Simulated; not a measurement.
# KC2: a trial structure relaxed, part 2 of 3

Aim: relax KC2 from this start, CaC2 type (I4/mmm, No. 139), and see where it ends.

DFT PBE, scalar-relativistic, plane waves, PAW. The steps go on from the part before.

## 4. The relaxation (candidate A)

File input.yaml:

```yaml
crystal:
  lattice:
    - [-2.1872352229, 2.1872352229, 3.6797713335]
    - [2.1872352229, -2.1872352229, 3.6797713335]
    - [2.1872352229, 2.1872352229, -3.6797713335]
  atoms:
    - { symbol: K, position: [0.0, 0.0, 0.0] }
    - { symbol: C, position: [0.5856902737, 0.5856902737, 0.0] }
    - { symbol: C, position: [0.4143097263, 0.4143097263, 0.0] }
basis:
  ecutwfc: 420
kpoints:
  mp_grid: { grid: [16, 16, 16] }
hamiltonian:
  xc: pbe
scf:
  occupations: { method: gaussian, width: 0.1 }
output:
  forces: true
  stress: true
  eigenvalues: true
relax:
  adjacent_minimum: "off"
  f_tol: 0.01
  max_steps: 80
  cell: { stress_tol: 0.05 }
```

The run is started by

```bash
$ dft run input.yaml --threads 1 --pin off --max-ram 2560MiB --backend cpu --events-out ev --progress --plain --runs-dir out
```

Output, shortened:

```text
Warning: RAYON_NUM_THREADS=1 ignored (pool sized by the plan → 1); use --threads N
[...]
Pseudopotentials: kind: paw
Pseudopotential: K, paw, valence charge 9, recommended cutoff 420 eV (normal), K.paw
Pseudopotential: C, paw, valence charge 4, recommended cutoff 420 eV (normal), C.paw
Functional definition: PBE
[...]
Crystal: 3 atoms, lattice volume = 70.416 Å³
[...]
  F+E_penalty+E_count = -2035.61468375 eV   max|allowed force component| = 8.161e-3 eV/Å   (the final SCF, on the basis selected at the relaxed cell)
  cell:  # Å, volume = 70.4161 Å³
    - [-2.1872352229, 2.1872352229, 3.6797713335]
    - [2.1872352229, -2.1872352229, 3.6797713335]
    - [2.1872352229, 2.1872352229, -3.6797713335]
  atoms:
    - { symbol: K, position: [0.0, 0.0, 0.0] }
    - { symbol: C, position: [0.5856902737, 0.5856902737, 0.0] }
    - { symbol: C, position: [0.41430972630000007, 0.41430972630000007, 0.0] }
```

Wall time 23 s (1 thread of Intel Xeon 6975P-C (Granite Rapids), shared host); peak memory 0.62 GiB.

Step by step:

```csv
step,E - E(step 1) (eV/cell),largest force component (eV/Å),pressure (GPa),volume (Å³)
1,0.0000,0.0083,0.02,70.42
2,0.0000,0.0082,0.02,70.42
```

Step 1 is the start. Step 2 repeats the geometry before it on a plane-wave basis chosen anew for that cell, so its energy need not be comparable with the rows above.

Lengths and angles in the start's conventional setting:

|  | before | after | change |
| --- | --- | --- | --- |
| a (Å) | 4.374 | 4.374 | 0.0 % |
| b (Å) | 4.374 | 4.374 | 0.0 % |
| c (Å) | 7.360 | 7.360 | 0.0 % |
| volume (Å³/atom) | 23.47 | 23.47 | 0.0 % |
| shortest distance (Å) | 1.261 | 1.261 | 0.0 % |
| space group (0.01 Å) | I4/mmm | I4/mmm | same |

Forces and stress were held to the start's 16 operations: a distortion of lower symmetry was not tested.

## 5. Variant: accuracy medium

input.yaml: that of step 4 with these lines changed.

```diff
@@ -19,8 +19,4 @@
   forces: true
+  eigenvalues: true
   stress: true
-  eigenvalues: true
-relax:
-  adjacent_minimum: "off"
-  f_tol: 0.01
-  max_steps: 80
-  cell: { stress_tol: 0.05 }
+accuracy: medium
```

The run is started by

```bash
$ dft run input.yaml --threads 1 --pin off --max-ram 2560MiB --backend cpu --events-out ev --progress --plain --runs-dir out
```

Output, shortened:

```text
Warning: RAYON_NUM_THREADS=1 ignored (pool sized by the plan → 1); use --threads N
[...]
[... 4 set-up lines as earlier in the session ...]
[...]
Crystal: 3 atoms, lattice volume = 70.416 Å³
[...]
  atom   2  C      0.00000000     0.00000000    -0.00830509
  atom   3  C      0.00000000     0.00000000     0.00830509
[...]
--- Stress (GPa, compression-positive) ---
        0.023487       0.000000       0.000000
        0.000000       0.023487       0.000000
       -0.000000      -0.000000       0.007523
  P = ⅓ Tr σ = 0.0182 GPa (0.182 kbar)
--- Band table (eV; the first three rows and the last of 349) ---
  k-point 0: bands = ["-27.3393", "-11.5246", "-10.8366", "-10.7986", "-10.7986", "-1.9587", "-0.7622", "0.0453", "0.0453", "5.7764", "5.7764", "7.4121", "8.2300"]
[...]
```

Run time: 9.8 s. Hardware: 1 thread of Intel Xeon 6975P-C (Granite Rapids), shared host; peak memory 0.58 GiB.

```
    run     ending  energy change  pressure (GPa)  gap (eV)  force (eV/Å)  cycles   time
 step 4  converged              0             0.0      0.00          0.01       -   23 s
variant  converged   0.0 meV/atom             0.0      0.00          0.01      10  9.8 s
```

The changed keys (accuracy) make no visible difference here (energy 0.0 meV/atom).

## 6. Stability test: the unmoved cell on a coarse mesh (candidate A)

File input.yaml:

```yaml
crystal:
  lattice:
    - [4.3744704458, 0.0, 0.0]
    - [2.1872352229, -2.1872352229, 3.6797713335]
    - [2.1872352229, -6.5617056687, -3.6797713335]
  atoms:
    - { symbol: K, position: [0.0, 0.0, 0.0] }
    - { symbol: K, position: [0.5, 0.5, 0.5] }
    - { symbol: C, position: [0.7071548632, 0.8785354106, 0.7071548632] }
    - { symbol: C, position: [0.2071548632, 0.3785354105, 0.2071548631] }
    - { symbol: C, position: [0.7928451368, 0.6214645894, 0.7928451368] }
    - { symbol: C, position: [0.2928451368, 0.1214645894, 0.2928451368] }
basis:
  ecutwfc: 420
kpoints:
  mp_grid: { grid: [6, 6, 6] }
hamiltonian:
  xc: pbe
scf:
  occupations: { method: gaussian, width: 0.1 }
output:
  forces: true
  stress: true
  eigenvalues: true
```

The run is started by

```bash
$ dft run input.yaml --threads 1 --pin off --max-ram 2560MiB --backend cpu --events-out ev --progress --plain --runs-dir out
```

Output, shortened:

```text
[...]
SCF converged after 8 iterations
Free energy (F): -4071.229282 eV
[...]
E sigma→0 (E₀):  -4071.201321 eV
Entropy (-TS):   -0.055921 eV (-9.320 meV/atom)
Fermi energy:    0.220379 eV
[...]
--- Forces (eV/Å), atoms counted from 1 ---
  atom   1  K      0.00000000     0.00000000     0.00000000
  atom   2  K     -0.00000000     0.00000000     0.00000000
  atom   3  C      0.00000000     0.00021614    -0.00754976
  atom   4  C      0.00000000     0.00021614    -0.00754976
  atom   5  C     -0.00000000    -0.00021614     0.00754976
  atom   6  C     -0.00000000    -0.00021614     0.00754976
[...]
--- Stress (GPa, compression-positive) ---
        0.024165      -0.000000      -0.000000
       -0.000000       0.024528       0.000143
       -0.000000       0.000143       0.009205
  P = ⅓ Tr σ = 0.0193 GPa (0.193 kbar)
--- Band table (eV; the first three rows and the last of 68) ---
[... band rows left out ...]
[...]
```

Run time: 6.3 s. Hardware: 1 thread of Intel Xeon 6975P-C (Granite Rapids), shared host; peak memory 0.49 GiB.

The cell is 2 times the relaxed one, so that distortions of longer period can show.

(Part 2 of 3 ends here.)
